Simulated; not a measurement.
# Relaxation of Si3Te, part 2 of 2

Aim: in Si3Te, a borrowed structure type, volume estimated, relax cell and atoms, then read levels, charges and fields where it ends.

DFT, r2SCAN, no spin polarisation, plane waves, PAW. Relaxing cell and atoms. The steps go on from the part before.

### 3 More of the same log

Output, continued:

```text
relax step   3: F+E_penalty+E_count = -17816.56013740 eV  Δ(F+E_penalty+E_count) = -1.730e0 eV  max|allowed force component| = 1.121e0 eV/Å  Δτ_max = 0.1042 Å  P = +7.189 GPa  Ω = 166.465 Å³  energy of the carried Pulay correction = -3.319e-3 eV  (8 SCF iters, dr2 threshold 8.00e-7 eV, accepted)
[... from here on, the SCF cycles and remarks between the steps are left out ...]
relax step   4: F+E_penalty+E_count = -17817.45305326 eV  Δ(F+E_penalty+E_count) = -8.929e-1 eV  max|allowed force component| = 7.039e-1 eV/Å  Δτ_max = 0.1145 Å  P = +3.791 GPa  Ω = 176.225 Å³  energy of the carried Pulay correction = -4.322e-3 eV  (7 SCF iters, dr2 threshold 8.00e-7 eV, accepted)
relax step   5: F+E_penalty+E_count = -17817.95120192 eV  Δ(F+E_penalty+E_count) = -4.981e-1 eV  max|allowed force component| = 3.107e-1 eV/Å  Δτ_max = 0.0999 Å  P = +2.601 GPa  Ω = 184.045 Å³  energy of the carried Pulay correction = -5.083e-3 eV  (7 SCF iters, dr2 threshold 8.00e-7 eV, accepted)
relax step   6: F+E_penalty+E_count = -17818.26159645 eV  Δ(F+E_penalty+E_count) = -3.104e-1 eV  max|allowed force component| = 5.635e-1 eV/Å  Δτ_max = 0.0295 Å  P = +1.289 GPa  Ω = 189.993 Å³  energy of the carried Pulay correction = -5.638e-3 eV  (6 SCF iters, dr2 threshold 8.00e-7 eV, accepted)
relax step   7: F+E_penalty+E_count = -17818.53407053 eV  Δ(F+E_penalty+E_count) = -2.725e-1 eV  max|allowed force component| = 2.017e-1 eV/Å  Δτ_max = 0.0739 Å  P = +1.237 GPa  Ω = 195.587 Å³  energy of the carried Pulay correction = -6.142e-3 eV  (6 SCF iters, dr2 threshold 8.00e-7 eV, accepted)
relax step   8: F+E_penalty+E_count = -17818.67168491 eV  Δ(F+E_penalty+E_count) = -1.376e-1 eV  max|allowed force component| = 8.559e-2 eV/Å  Δτ_max = 0.0436 Å  P = +0.592 GPa  Ω = 201.755 Å³  energy of the carried Pulay correction = -6.679e-3 eV  (6 SCF iters, dr2 threshold 8.00e-7 eV, accepted)
relax step   9: F+E_penalty+E_count = -17818.68955667 eV  Δ(F+E_penalty+E_count) = -1.787e-2 eV  max|allowed force component| = 3.487e-2 eV/Å  Δτ_max = 0.0383 Å  P = -0.552 GPa  Ω = 209.551 Å³  energy of the carried Pulay correction = -7.332e-3 eV  (6 SCF iters, dr2 threshold 8.00e-7 eV, accepted)
relax step  10: F+E_penalty+E_count = -17818.69568380 eV  Δ(F+E_penalty+E_count) = -6.127e-3 eV  max|allowed force component| = 1.687e-3 eV/Å  Δτ_max = 0.0111 Å  P = +0.005 GPa  Ω = 206.526 Å³  energy of the carried Pulay correction = -7.082e-3 eV  (5 SCF iters, dr2 threshold 8.00e-7 eV, accepted)
relax step  11: F+E_penalty+E_count = -17818.80279034 eV  Δ(F+E_penalty+E_count) = -1.071e-1 eV  max|allowed force component| = 1.977e-2 eV/Å  Δτ_max = 0.0000 Å  P = +0.609 GPa  Ω = 206.526 Å³  stress off target by 1.61e0 GPa  SCF on the basis re-selected at this cell (its energy is not comparable with the rows above)  (7 SCF iters)
relax step  12: F+E_penalty+E_count = -17818.83904564 eV  Δ(F+E_penalty+E_count) = -3.626e-2 eV  max|allowed force component| = 1.878e-2 eV/Å  Δτ_max = 0.0275 Å  P = +0.351 GPa  Ω = 211.085 Å³  energy of the carried Pulay correction = -3.429e-4 eV  (6 SCF iters, dr2 threshold 8.00e-7 eV, accepted)
relax step  13: F+E_penalty+E_count = -17818.85107617 eV  Δ(F+E_penalty+E_count) = -1.203e-2 eV  max|allowed force component| = 5.849e-2 eV/Å  Δτ_max = 0.0454 Å  P = +0.067 GPa  Ω = 218.968 Å³  energy of the carried Pulay correction = -9.657e-4 eV  (6 SCF iters, dr2 threshold 8.00e-7 eV, accepted)
relax step  14: F+E_penalty+E_count = -17818.85252948 eV  Δ(F+E_penalty+E_count) = -1.453e-3 eV  max|allowed force component| = 1.914e-2 eV/Å  Δτ_max = 0.0117 Å  P = -0.033 GPa  Ω = 217.688 Å³  energy of the carried Pulay correction = -8.592e-4 eV  (5 SCF iters, dr2 threshold 2.14e-7 eV, accepted)
relax step  15: F+E_penalty+E_count = -17818.85260914 eV  Δ(F+E_penalty+E_count) = -7.965e-5 eV  max|allowed force component| = 7.488e-3 eV/Å  Δτ_max = 0.0004 Å  P = +0.007 GPa  Ω = 217.454 Å³  energy of the carried Pulay correction = -8.397e-4 eV  (5 SCF iters, dr2 threshold 2.29e-8 eV, accepted)
Basis set: ecut = 500 eV, 5515 PW (Γ), exchange–correlation on 144×144×320 points (64 copies of the dense FFT grid, shifted against one another)
iter 1 solved again at ethr=8.88e-7 eV; its pass at ethr=3.10e-3 eV (dr2=4.97e-4 eV) is discarded
SCF iter   1: F=-17818.853427 eV  HF=-17818.853390 eV  |F-HF|=3.73e-5  |Δ(HF+E_count)|=         —  Δρ=5.66e-5  dr2=3.70e-7  dr2_τ=1.46e-6  ethr=8.88e-7  ⟨swp⟩=3.3  Hψ=8100  notcnv=0
eigensolver tolerance schedule: the retry pair's looser diagonalisation over-reported the residual by 1342.62 of it (diagonalisation noise at 0.63 of the residual, at the tolerance the schedule requests for it); recorded, not acted on — ethr = c·dr2/N_el stays at c = 1.0e-1
preconditioner: auto → LDOS  [metal: Δε(μ)=0.027 eV  Ē_g=7.760 eV  σ=0.100 eV  W_gap=0.07  n_scr=36 (ndim 8)  ℏωp=15.1 eV  f_vac=0.024  D(μ)=2.42/eV (n_scr^D=4)  β→1.0]
SCF iter   2: F=-17818.853460 eV  HF=-17818.853460 eV  |F-HF|=8.46e-8  |Δ(HF+E_count)|=   6.99e-5  Δρ=5.84e-6  dr2=8.71e-8  dr2_τ=1.92e-9  ethr=6.61e-10  ⟨swp⟩=3.0  Hψ=2403  notcnv=0
SCF iter   3: F=-17818.853460 eV  HF=-17818.853460 eV  |F-HF|=2.33e-8  |Δ(HF+E_count)|=   2.97e-8  Δρ=3.13e-6  dr2=3.53e-8  dr2_τ=1.10e-9  ethr=1.55e-10  ⟨swp⟩=2.0  Hψ=1939  notcnv=0
SCF iter   4: F=-17818.853460 eV  HF=-17818.853460 eV  |F-HF|=2.76e-10  |Δ(HF+E_count)|=   3.59e-9  Δρ=6.81e-7  dr2=1.00e-9  dr2_τ=4.16e-11  ethr=6.30e-11  ⟨swp⟩=2.0  Hψ=1930  notcnv=0
SCF iter   5: F=-17818.853460 eV  HF=-17818.853460 eV  |F-HF|=2.91e-11  |Δ(HF+E_count)|=  2.51e-10  Δρ=1.63e-7  dr2=8.06e-11  dr2_τ=1.97e-12  ethr=1.79e-12  ⟨swp⟩=2.0  Hψ=1963  notcnv=0
SCF iter   6: F=-17818.853460 eV  HF=-17818.853460 eV  |F-HF|=3.64e-12  |Δ(HF+E_count)|=  5.82e-11  Δρ=3.43e-8  dr2=2.05e-12  dr2_τ=6.68e-14  ethr=1.00e-12  ⟨swp⟩=8.8  Hψ=5939  notcnv=0
SCF 16 converged in 6 iterations: F = -17818.853460 eV  dr2 = 2.05e-12
relax step  16: F+E_penalty+E_count = -17818.85345956 eV  Δ(F+E_penalty+E_count) = -8.504e-4 eV  max|allowed force component| = 7.331e-3 eV/Å  Δτ_max = 0.0000 Å  P = +0.005 GPa  Ω = 217.454 Å³  stress off target by 2.55e-2 GPa  SCF on the basis re-selected at this cell (its energy is not comparable with the rows above)  (6 SCF iters)
basis re-selected at this cell: Δ(F+E_penalty+E_count) = -8.504e-4 eV, ΔP = -0.001 GPa vs the last step (what re-selecting the basis moved, of the pressure what is left beyond the Pulay correction that the steps carried, after the strain that the cell walked since its last selection, with what the two solves' SCF thresholds leave and, on support functions, any second-order correction that the steps lacked; it is no measure of the basis error at this ecutwfc). The dense FFT grid was sized anew with the basis: this SCF ran on 36×36×80 points, the steps before it on 36×36×72, so part of this shift can come from that change (see relax.cell in the input reference). This SCF's stress stands 2.55e-2 GPa from its target on what of the cell is left free (relax.cell.stress_tol is 5.00e-2 GPa) and its largest allowed force component is 7.33e-3 eV/Å (relax.f_tol is 1.00e-2 eV/Å): within both
SCF converged after 6 iterations
Free energy (F): -17818.853460 eV
Harris-Foulkes:  -17818.853460 eV  (|F-HF|=3.64e-12)
Internal energy: -17818.770642 eV  (E = F + TS)
E sigma→0 (E₀):  -17818.812051 eV
Entropy (-TS):   -0.082817 eV (-10.352 meV/atom)
Fermi energy:    5.531205 eV
--- Per-component energies (eV) ---
  E_band       = -647.903186
  E_kinetic    = 595.847769
  E_local      = -3696.996128  (includes V_loc(G=0)·N_el)
  E_nonlocal   = -470.948857
  E_hartree    = 2105.529117
  E_xc         = -535.462996
  E_vxc        = -517.860261  (∫ρ·V_xc dr)
  E_paw        = -12487.257423  (= ΣΔE_a)
  E_vpaw       = -795.246343  (= ΣTr[D̂ρ^β])
  E_aug_tail   = -0.000053  (compensation charges beyond the density's cutoff)
  E_vtau       = 26.242432  (kinetic-family band-sum trace: ∫τ·v_τ [+ j·A + Jᵃ·Aᵃ] dr)
  E_ewald      = -3329.593184
  E_core_change = 0.111113  (= ΣΔE_core)
  E_smearing   = -0.082817  (= −TS)
  E_closure    = 0.000000  (closes the sum)
  Σ components = -17818.853460   (vs F -17818.853460, Δ=0.00e0)
--- Forces (eV/Å), atoms counted from 1 ---
  atom   1  Si    -0.00187258     0.00108113     0.00244307
  atom   2  Si    -0.00187258    -0.00108113     0.00244307
  atom   3  Si    -0.00000000    -0.00216226     0.00244307
  atom   4  Si     0.00187258    -0.00108113     0.00244307
  atom   5  Si     0.00187258     0.00108113     0.00244307
  atom   6  Si    -0.00000000     0.00216226     0.00244307
  atom   7  Te     0.00000000     0.00000000    -0.00733139
  atom   8  Te    -0.00000000    -0.00000000    -0.00733139
  max |Σ_I F_I| component: 4.34e-6 eV/Å
--- Stress (GPa, compression-positive) ---
       -0.004608      -0.000000       0.000000
       -0.000000      -0.004608       0.000000
        0.000000       0.000000       0.025500
  P = ⅓ Tr σ = 0.0054 GPa (0.054 kbar)
--- Band table (eV; the first three rows and the last of 30) ---
  k-point 0: bands = ["-32.5598", "-32.5598", "-32.5268", "-32.5268", "-32.5268", "-32.5268", "-32.4349", "-32.4349", "-32.4349", "-32.4349", "-8.1167", "-7.7899", "-5.2140", "-4.1524", "-0.7983", "-0.5730", "0.8428", "0.8428", "0.8863", "0.8863", "1.0622", "2.8603", "2.8603", "3.1292", "3.1299", "3.1299", "4.4133", "4.4133", "5.0824", "5.0824", "5.7929", "7.2892", "8.2508", "9.0442", "9.0442", "9.0989"]
  k-point 1: bands = ["-32.5598", "-32.5598", "-32.5268", "-32.5268", "-32.5268", "-32.5268", "-32.4349", "-32.4349", "-32.4349", "-32.4349", "-8.0906", "-7.8279", "-5.1193", "-4.2674", "-0.7591", "-0.5845", "0.8476", "0.8476", "0.8829", "0.8829", "1.2158", "2.8503", "2.8742", "2.8742", "3.0861", "3.0861", "4.4999", "4.4999", "5.0373", "5.0373", "6.0034", "7.1506", "8.3476", "8.9788", "8.9788", "9.1145"]
  k-point 2: bands = ["-32.5598", "-32.5598", "-32.5268", "-32.5268", "-32.5268", "-32.5268", "-32.4349", "-32.4349", "-32.4349", "-32.4349", "-8.0183", "-7.9189", "-4.8695", "-4.5482", "-0.6826", "-0.6203", "0.8595", "0.8595", "0.8730", "0.8730", "1.6467", "2.2529", "2.9192", "2.9192", "2.9967", "2.9967", "4.6985", "4.6985", "4.9019", "4.9019", "6.4216", "6.8283", "8.6180", "8.9112", "8.9112", "8.9697"]
  k-point 29: bands = ["-32.5597", "-32.5597", "-32.5268", "-32.5268", "-32.5268", "-32.5268", "-32.4349", "-32.4348", "-32.4348", "-32.4348", "-7.3797", "-7.3677", "-4.3616", "-4.3400", "-3.3730", "-3.2930", "-1.0334", "-1.0301", "1.6026", "1.7754", "1.9564", "2.1222", "3.8101", "3.8800", "3.9093", "4.0415", "5.0209", "5.0651", "6.4671", "6.8881", "7.3799", "7.4753", "7.8396", "7.9627", "9.8870", "9.9090"]
--- Relaxed structure (14 steps of the walk, 14 accepted, 2 SCFs on fresh bases) ---
  F+E_penalty+E_count = -17818.85345956 eV   max|allowed force component| = 7.331e-3 eV/Å   (the final SCF, on the basis selected at the relaxed cell)
  cell:  # Å, volume = 217.4539 Å³
    - [4.921646397955864, -3.0730064860837725e-33, 1.8736668659455174e-33]
    - [-2.460823198977932, 4.262270809073955, -9.368334329727587e-34]
    - [2.2723877770987798e-33, 0.0, 10.36610730109221]
  atoms:
    - { symbol: Si, position: [0.833424236341828, 0.1665757636581721, 0.05416164298811088] }
    - { symbol: Si, position: [0.6668484726836553, 0.8334242363418273, 0.5541616429881109] }
    - { symbol: Si, position: [0.8334242363418278, 0.6668484726836558, 0.05416164298811088] }
    - { symbol: Si, position: [0.1665757636581719, 0.8334242363418273, 0.5541616429881109] }
    - { symbol: Si, position: [0.3331515273163443, 0.1665757636581721, 0.05416164298811088] }
    - { symbol: Si, position: [0.16657576365817212, 0.3331515273163442, 0.5541616429881109] }
    - { symbol: Te, position: [0.3333333333333333, 0.6666666666666666, 0.33651507103566747] }
    - { symbol: Te, position: [0.6666666666666667, 0.3333333333333333, 0.8365150710356672] }
--- Löwdin populations: 8 sites ---
  site symbol       q [e]
     0     Si      3.9679
     1     Si      3.9679
     2     Si      3.9679
     3     Si      3.9679
     4     Si      3.9679
     5     Si      3.9679
     6     Te     15.8009
     7     Te     15.8009
  spilling = 0.010548 (of n_electrons = 56.000000)
--- Bader charges: 8 sites ---
  site symbol  charge [e]  shift [e]
     0     Si      0.1094     0.0003
     1     Si      0.1094     0.0003
     2     Si      0.1094     0.0003
     3     Si      0.1094     0.0003
     4     Si      0.1094     0.0003
     5     Si      0.1094     0.0003
     6     Te     -0.3282     0.0009
     7     Te     -0.3283     0.0009
  estimated error of the sums over rays = 1.3e-4 e
```

Wall time 11 min (2 threads of Arm Neoverse N1, shared host); peak memory 0.9 GiB.

The steps of the relaxation:

```
step  energy from step 1 (eV/cell)  largest force component (eV/Å)  pressure (GPa)  volume (Å³)
   1                        0.0000                          5.5089           34.31       138.06
   2                       -3.6872                          2.6310           15.45       154.26
   3                       -5.4171                          1.1206            7.19       166.46
   4                       -6.3100                          0.7039            3.79       176.23
   5                       -6.8081                          0.3107            2.60       184.05
   6                       -7.1185                          0.5635            1.29       189.99
   7                       -7.3910                          0.2017            1.24       195.59
   8                       -7.5286                          0.0856            0.59       201.75
   9                       -7.5465                          0.0349           -0.55       209.55
  10                       -7.5526                          0.0017            0.00       206.53
  11                       -7.6597                          0.0198            0.61       206.53
  12                       -7.6960                          0.0188            0.35       211.08
  13                       -7.7080                          0.0585            0.07       218.97
  14                       -7.7095                          0.0191           -0.03       217.69
  15                       -7.7096                          0.0075            0.01       217.45
  16                       -7.7104                          0.0073            0.01       217.45
```

Step 1 is the start. Steps 11, 16 repeat the geometry before on a plane-wave basis chosen anew for that cell, so the energy can jump there without any move; the table keeps such jumps.

| input's cell | before | after | change |
| --- | --- | --- | --- |
| a (Å) | 4.714 | 4.922 | +4.4 % |
| b (Å) | 4.714 | 4.922 | +4.4 % |
| c (Å) | 7.174 | 10.366 | +44.5 % |
| volume (Å³/atom) | 17.26 | 27.18 | +57.5 % |

The largest move, 0.90 Å, apart from the change of the cell, is shared by several atoms, Te7 among them.

### 4 Total and projected density of states

Counts of states in windows (eV from the Fermi level; tetrahedra), total and projected:

```
from    to  total  Si s  Si p  Te p
-8.0  -7.0   0.99  0.30  0.49  0.09
-7.0  -6.0   1.72  0.61  0.85  0.21
-6.0  -5.0   2.33  1.15  0.77  0.37
-5.0  -4.0   3.35  0.57  1.58  1.09
-4.0  -3.0   4.18  0.18  2.24  1.63
-3.0  -2.0   5.11  0.41  2.71  1.81
-2.0  -1.0   3.79  0.34  1.76  1.59
-1.0   0.0   3.76  0.80  2.11  0.67
 0.0   1.0   3.09  0.37  1.81  0.71
 1.0   2.0   3.51  0.40  1.81  0.93
```

The bands computed are complete only to about 3.1 eV above the Fermi level.

### 5 Charges

Gathered by element (positive charge: electrons given up): Löwdin charges also hold the electrons that the projection spills.

```
element  atoms  Bader charge (e)  Bader volume (Å³)  Löwdin charge (e)
     Si      6             +0.11               22.0              +0.03
     Te      2             -0.33               42.6              +0.20
```

Löwdin charges rest on a small set of atomic orbitals that misses 1.1 % of the electrons, so they need not add up to the cell's charge and can differ from Bader's even in sign.

### 6 Real-space fields

Maps in the plane spanned by a and b at height 0.054 along c (axes of the input's cell), one cell: a runs left to right (15 points from zero), b bottom to top (15 points), 120° apart. These are the smooth PAW fields, not the true ones near the nuclei.

Valence density. Ten steps from '0' (0.02 e/Å³) to '9' (0.47 e/Å³), finer at the low end (step k begins (100^(k/10) - 1)/99 of the way up):
```
999998777899999
999876556789999
998754345789999
997531135799868
986410146898448
975311357998689
875434578999999
876556789999999
987778999999999
998899999999999
999998899999988
999984699999648
999964899998469
999988999998899
999999988999999
```

ELF. Ten even steps from '0' (0.02) to '9' (0.87):
```
789997656799987
899974224799987
999631013699966
897300003798444
874100014784664
862000026873337
852101258984489
864334688876788
877677898766789
899998787656787
899984346666434
999946347774364
888646388883646
777644798974467
578988888888987
```

Atoms within 0.2 Å of the plane, in fractions of a and b: Si at (0.83, 0.17), Si at (0.83, 0.67), Si at (0.33, 0.17).

Along short contacts, where the density is least:

```
contact  length (Å)  minimum at (fraction)  density (e/Å³)  ELF
Si1–Si3       2.459             none clear               –    –
Si1–Te8       2.667             none clear               –    –
```

```
fraction  Si1–Si3  Si1–Te8
     0.2    0.291     0.28
     0.3    0.461    0.403
     0.4     0.47    0.397
     0.5    0.447     0.42
     0.6     0.47    0.566
     0.7    0.461     1.17
     0.8    0.291     5.52
```

(Smooth valence density in e/Å³ at fractions of each contact.)

### 7 Outcome

The summary covers parts 1 to 2.

| quantity | value |
| --- | --- |
| moves | 13 |
| energy gained | 950.3 meV/atom |
| largest move | 0.90 Å (Te) |
| space group (0.01 Å), before / after | P6_3mc / P6_3mc |
| cell | a = 4.922 Å, b = 4.922 Å, c = 10.366 Å, α = 90.00°, β = 90.00°, γ = 120.00° |
| volume | 27.18 Å³/atom (+57.5 %) |
| pressure at the end | 0.01 GPa |
| formation energy (elements from separate runs) | 0.65 eV/atom |
| character | metal |
| density of states, mean within 0.25 eV of the Fermi level | 3.2 per eV per cell |
| Bader charges | Si +0.11, Te -0.33 e |

In words: The volume grew by 57.5 %, and the largest move of an atom is 0.90 Å apart from the change of the cell; the energy fell by 950.3 meV per atom. The shape changed more than that tells: the edges moved by +4, +4, +44 %. With 12 symmetry operations imposed, the end may be a saddle point towards distortions that break them. By a distance rule the end structure falls into sheets, and the functional has no dispersion term: where only weak forces hold such sheets, the spacing at the end is too wide to trust. It is a metal; within 0.25 eV of the Fermi level the density of states averages 3.2 per eV per cell, mostly Si p (62 %), Te p (18 %) and Si s (14 %). Against the elements' reference phases (Si diamond, Te trigonal tellurium; separate runs with the same functional) the formation energy is 0.65 eV per atom, so at this geometry it is not bound against them. Si loses most charge (+0.11 e on average) and Te gains most (-0.33 e).
